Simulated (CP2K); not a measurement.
# IPEA1-xTB run of CH3BF3Ge+ (SMILES [CH3][Ge+]([F])[B](F)F), part 2 of 2

CP2K 2026.2. Earlier steps stand in the parts before.

## Step 3: The distorted shape, same level

File mol.inp:

```
&FORCE_EVAL
  METHOD Quickstep
  &DFT
    CHARGE 1
    MULTIPLICITY 1
    # Quickstep
    &QS
      METHOD XTB
      EPS_DEFAULT 1.0E-10
      &XTB
        GFN_TYPE TBLITE
        &TBLITE
          METHOD IPEA1
        &END
        CHECK_ATOMIC_CHARGES F
      &END
    &END
    &POISSON
      PERIODIC NONE
      POISSON_SOLVER ANALYTIC
    &END
    # SCF settings
    &SCF
      SCF_GUESS ATOMIC
      EPS_SCF 1.0E-07
      MAX_SCF 150
      ADDED_MOS 8
      &DIAGONALIZATION
        ALGORITHM STANDARD
      &END
      &MIXING
        METHOD DIRECT_P_MIXING
        ALPHA 0.4
      &END
      &SMEAR ON
        METHOD FERMI_DIRAC
        ELECTRONIC_TEMPERATURE [K] 300
      &END
    &END
    # extra output
    &PRINT
      &MOMENTS
        PERIODIC F
        REFERENCE COM
        MAX_MOMENT 1
      &END
      &MO ON
        ENERGIES T
        OCCUPATION_NUMBERS T
        NDIGITS 6
        &EACH
          QS_SCF 0
        &END
        ADD_LAST NUMERIC
      &END
      &HIRSHFELD OFF
      &END
    &END
  &END
  &SUBSYS
    # vacuum box
    &CELL
      ABC [angstrom] 13.1 11.4 9.8
      PERIODIC NONE
    &END
    &COORD
      C     -1.610053    -0.280939    -0.016763
      Ge     0.345507     0.154051     0.002387
      F      0.382727     1.882911    -0.017163
      B      2.303130    -0.280720     0.029180
      F      3.084040     0.724700     0.087070
      F      2.676590    -1.500590    -0.012720
      H     -1.785773    -1.357249    -0.072023
      H     -2.046413     0.232331    -0.882163
      H     -2.044653     0.135641     0.900047
    &END
    &TOPOLOGY
      &CENTER_COORDINATES
      &END
    &END
  &END
&END

&GLOBAL
  PROJECT_NAME mol
  RUN_TYPE ENERGY
  PRINT_LEVEL MEDIUM
&END
```

On the command line:

```sh
OMP_NUM_THREADS=1 cp2k.psmp -i mol.inp -o mol.out
```

What it wrote:

```text
CP2K| version string:                                       CP2K version 2026.2
 CP2K| Input file name                                                   mol.inp

 GLOBAL| Basis set file name                                           BASIS_SET
 GLOBAL| Potential file name                                           POTENTIAL
 GLOBAL| Coordinate file name                                      __STD_INPUT__
 GLOBAL| Method name                                                        CP2K
 GLOBAL| Project name                                                        mol
 GLOBAL| Run type                                                         ENERGY
 GLOBAL| FFT library                                                       FFTW3
 GLOBAL| Diagonalization library                                       ScaLAPACK
 GLOBAL| Global print level                                               MEDIUM
 GLOBAL| Total number of message passing processes                             1
 GLOBAL| Number of threads for this process                                    1
 GLOBAL| CPU model name                          Intel(R) Xeon(R) Platinum 8488C

 CELL| Volume [angstrom^3]:                                          1463.532000
 CELL| Vector a [angstrom]:      13.100     0.000     0.000   |a| =    13.100000
 CELL| Vector b [angstrom]:       0.000    11.400     0.000   |b| =    11.400000
 CELL| Vector c [angstrom]:       0.000     0.000     9.800   |c| =     9.800000
 CELL| Angle (b,c), alpha [degree]:                                    90.000000
 CELL| Angle (a,c), beta  [degree]:                                    90.000000
 CELL| Angle (a,b), gamma [degree]:                                    90.000000
 CELL| Numerically orthorhombic:                                             YES
 CELL| Periodicity                                                          NONE

 GENERATE|  Preliminary Number of Bonds generated:                             0
 GENERATE|  Achieved consistency in connectivity generation.

                  #####   #####        #     #   #     #       #
                 #     # #     #      #    ##### #     #   # #####  ####
                 #     # #           #       #   ###   #       #   #    #
                 #     #  #####     #        #   #  #  #   #   #   ######
                 #   # #       #   #         #   #   # #   #   #   #
                 #    #  #     #  #          #   #  #  # # #   #    #   #
                  #### #  #####  #           #   ###   ##  #   #     ###

                                   IPEA1-xTB
                                 Version 0.0

 xTB| Parameter file                                             xTB1_parameters
 xTB| Basis expansion STO-NG                                                   6
 xTB| Basis expansion STO-NG for Hydrogen                                      4
 xTB| Repulsive pair potential accuracy                               0.1000E-09
 xTB| Repulsive enhancement factor                                      0.000000
 xTB| Halogen interaction potential                                            T
 xTB| Halogen interaction potential cutoff radius                         20.000
 xTB| Nonbonded interactions                                                   F
 xTB| vdW potential type:                                              DFTD3(BJ)
 xTB| D3 Dispersion: Parameter                                         dftd3.dat
 xTB| Huckel constants ks kp kd                        1.850     2.250     2.000
 xTB| Huckel constants ksp k2sh                                  2.080     2.850
 xTB| Mataga-Nishimoto exponent                                            2.000
 xTB| Repulsion potential exponent                                         1.500
 xTB| Coordination number scaling kcn(s) kcn(p) kc     0.006    -0.003    -0.005
 xTB| Electronegativity scaling                                           -0.007
 xTB| Halogen potential scaling kxr kx2                          1.300     0.440
 xTB| SCC mixer:                                                       AUTO
 xTB| tblite accuracy:                                                 1.000E+00
 xTB| tblite SCC mixer damping:                                            0.400
 xTB| tblite SCC mixer iterations:                                           250
 xTB| tblite SCC mixer memory:                                               250
 xTB| tblite SCC mixer solver:                                         GVD
 xTB| tblite SCC mixer omega0:                                         1.000E-02
 xTB| tblite SCC mixer min weight:                                     1.000E+00
 xTB| tblite SCC mixer max weight:                                     1.000E+05
 xTB| tblite SCC mixer weight factor:                                  1.000E-02

 ATOMIC KIND INFORMATION

  1. Atomic kind: C                                     Number of atoms:       1

     Orbital Basis Set                                                 C _STO-9G

       Number of orbital shell sets:                                           3
       Number of orbital shells:                                               3
       Number of primitive Cartesian functions:                               21
       Number of Cartesian basis functions:                                    5
       Number of spherical basis functions:                                    5
       Norm type:                                                              3

     AE Potential information for                                         Carbon
       Gaussian exponent of the core charge distribution:               3.373250
       Electronic configuration (s p d ...):                       2   2   0   0

[... 117 lines left out ...]
 POISSON| Solver                                                        ANALYTIC
 POISSON| Periodicity                                                       NONE

 Extrapolation method: initial_guess

 Number of electrons:                                                         34
 Number of occupied orbitals:                                                 17
 Number of molecular orbitals:                                                40

 Number of orbital functions:                                                 40
 Number of independent orbital functions:                                     40

 SCF WAVEFUNCTION OPTIMIZATION

  Step     Update method      Time    Convergence         Total energy    Change
  ------------------------------------------------------------------------------
     1 TBLite/Diag 0.40E+00    0.0     1.75505879       -15.6855437130 -1.57E+01
     2 TBLite/Diag 0.40E+00    0.0     3.69540133       -16.3026654706 -6.17E-01
     3 TBLite/Diag 0.40E+00    0.0     3.72110332       -22.9312915578 -6.63E+00
     4 TBLite/Diag 0.40E+00    0.0     0.40677966       -23.5711629224 -6.40E-01
     5 TBLite/Diag 0.40E+00    0.0     0.08209566       -23.5477286764  2.34E-02
     6 TBLite/Diag 0.40E+00    0.0     0.05819385       -23.4519673840  9.58E-02
     7 TBLite/Diag 0.40E+00    0.0     0.22792961       -23.6919192230 -2.40E-01
     8 TBLite/Diag 0.40E+00    0.0     0.09919593       -23.6507139267  4.12E-02
     9 TBLite/Diag 0.40E+00    0.0     0.07302886       -23.6921675093 -4.15E-02
    10 TBLite/Diag 0.40E+00    0.0     0.01657800       -23.6931384094 -9.71E-04
    11 TBLite/Diag 0.40E+00    0.0     0.00037756       -23.6931275057  1.09E-05
    12 TBLite/Diag 0.40E+00    0.0     0.00379544       -23.6931888423 -6.13E-05
    13 TBLite/Diag 0.40E+00    0.0     0.00050436       -23.6931918420 -3.00E-06
    14 TBLite/Diag 0.40E+00    0.0     0.00029702       -23.6931922127 -3.71E-07
    15 TBLite/Diag 0.40E+00    0.0     0.00005070       -23.6931922151 -2.37E-09
    16 TBLite/Diag 0.40E+00    0.0     0.00004734       -23.6931922207 -5.61E-09
    17 TBLite/Diag 0.40E+00    0.0     0.00000589       -23.6931922209 -2.23E-10
    18 TBLite/Diag 0.40E+00    0.0     0.00000431       -23.6931922210 -8.62E-11
    19 TBLite/Diag 0.40E+00    0.0     0.00000041       -23.6931922210 -1.67E-13
    20 TBLite/Diag 0.40E+00    0.0     0.00000011       -23.6931922210 -9.24E-14
    21 TBLite/Diag 0.40E+00    0.0     9.9586E-09       -23.6931922210 -1.07E-14

  *** SCF run converged in    21 steps ***

  Core Hamiltonian energy:                                    -23.99461809701763
  Repulsive potential energy:                                   0.17338539549859
  Electrostatic energy:                                         0.13039057170737
  Self-consistent dispersion energy:                            0.00000000000000
  Non-self consistent dispersion energy:                       -0.00235009115534
  Correction for halogen bonding:                               0.00000000000000
  Electronic entropic energy:                                  -0.00000000000000
  Fermi energy:                                                -0.58768936196209

  Total energy:                                               -23.69319222096702
  Total energy (extrapolated to T->0):                        -23.69319222096702

 MULLIKEN POPULATION ANALYSIS

  # Atom   Element   Kind        Atomic population                    Net charge
       1     C          1                 3.990398                      0.009602
       2     Ge         2                 3.702753                      0.297247
       3     F          3                 7.095221                     -0.095221
[... 5 lines of this table left out ...]
       9     H          5                 0.835266                      0.164734
 # Total charge                          34.000000                      1.000000

 TB_DIPOLE| Dipole type                                             non-periodic
 TB_DIPOLE| Ref. Point [Bohr]      13.11647859      10.71180921       9.25879639
 TB_DIPOLE| Moment [a.u.]          -2.05862754      -1.00232159      -0.00720549
 TB_DIPOLE| Moment [Debye]         -5.23250879      -2.54764713      -0.01831452
 TB_DIPOLE| Derivative [a.u.]       0.00000000       0.00000000       0.00000000

 MO| EIGENVALUES AND OCCUPATION NUMBERS
 MO|
 MO|  Index      Eigenvalue [a.u.]        Eigenvalue [eV]             Occupation
 MO|      1              -1.256992             -34.204481               2.000000
 MO|      2              -1.242660             -33.814492               2.000000
 MO|      3              -1.151562             -31.335585               2.000000
[... 36 lines of this table left out ...]
 MO|     40               9.055167             246.403625               0.000000
 MO| Sum:                                                              34.000000
 MO| E(Fermi):           -0.587689 a.u.        -15.991841 eV
 MO| Band gap:            0.114894 a.u.          3.126414 eV

 ENERGY| Total FORCE_EVAL ( QS ) energy [hartree]            -23.693192220967020

 MEMORY| Estimated peak process memory [MiB]                                 192

 -------------------------------------------------------------------------------
 ----                             MULTIGRID INFO                            ----
 -------------------------------------------------------------------------------
 total grid count     :          8190              cutoff [a.u.]            1.00

 -------------------------------------------------------------------------------
 -                                                                             -
 -                                T I M I N G                                  -
 -                                                                             -
 -------------------------------------------------------------------------------
 SUBROUTINE                       CALLS  ASD         SELF TIME        TOTAL TIME
                                MAXIMUM       AVERAGE  MAXIMUM  AVERAGE  MAXIMUM
 CP2K                                 1  1.0    0.004    0.004    0.062    0.062
 qs_energies                          1  2.0    0.000    0.000    0.048    0.048
 scf_env_do_scf                       1  3.0    0.000    0.000    0.043    0.043
 scf_env_do_scf_inner_loop           21  4.0    0.002    0.002    0.043    0.043
 qs_scf_new_mos                      21  5.0    0.000    0.000    0.037    0.037
 calculate_dm_sparse                 22  6.0    0.000    0.000    0.018    0.018
 cp_dbcsr_plus_fm_fm_t               22  7.0    0.000    0.000    0.018    0.018
 dbcsr_multiply_generic              22  8.0    0.001    0.001    0.013    0.013
 eigensolver                         22  6.0    0.001    0.001    0.009    0.009
 qs_init_subsys                       1  2.0    0.002    0.002    0.008    0.008
 copy_dbcsr_to_fm                    43  6.4    0.000    0.000    0.008    0.008
 dbcsr_complete_redistribute         87  8.2    0.003    0.003    0.007    0.007
 make_m2s                            44  9.0    0.000    0.000    0.007    0.007
 cp_fm_syevd                         22  7.0    0.000    0.000    0.007    0.007
 qs_diis_b_step                      20  6.0    0.000    0.000    0.006    0.006
 -------------------------------------------------------------------------------

 -------------------------------------------------------------------------------
```

Run time: 0.99 s. Hardware: 1 thread of Intel Xeon Platinum 8488C (Sapphire Rapids), shared host; peak memory 0.19 GiB.

## Step 4: Summary of results

What follows sums up all 2 parts.

At IPEA1-xTB:

| quantity | value |
| --- | --- |
| first shape: total energy | -23.69016 Eh |
| first shape: HOMO energy | -18.20 eV |
| first shape: LUMO energy | -14.72 eV |
| first shape: HOMO–LUMO gap | 3.48 eV |
| first shape: dispersion energy | -6.05 kJ/mol |
| distorted shape: total energy | -23.69319 Eh |
| distorted shape: HOMO energy | -18.24 eV |
| distorted shape: LUMO energy | -15.11 eV |
| distorted shape: HOMO–LUMO gap | 3.13 eV |
| distorted shape: dispersion energy | -6.17 kJ/mol |
| energy change with the Ge2–B4 bond shortened from 2.228 to 2.006 Å | -0.082 eV |

**Reading.** With the Ge2–B4 bond shortened from 2.228 to 2.006 Å the energy falls by 0.08 eV (1.9 kcal/mol). The first shape isn't relaxed at this level, so the change isn't measured from a minimum.
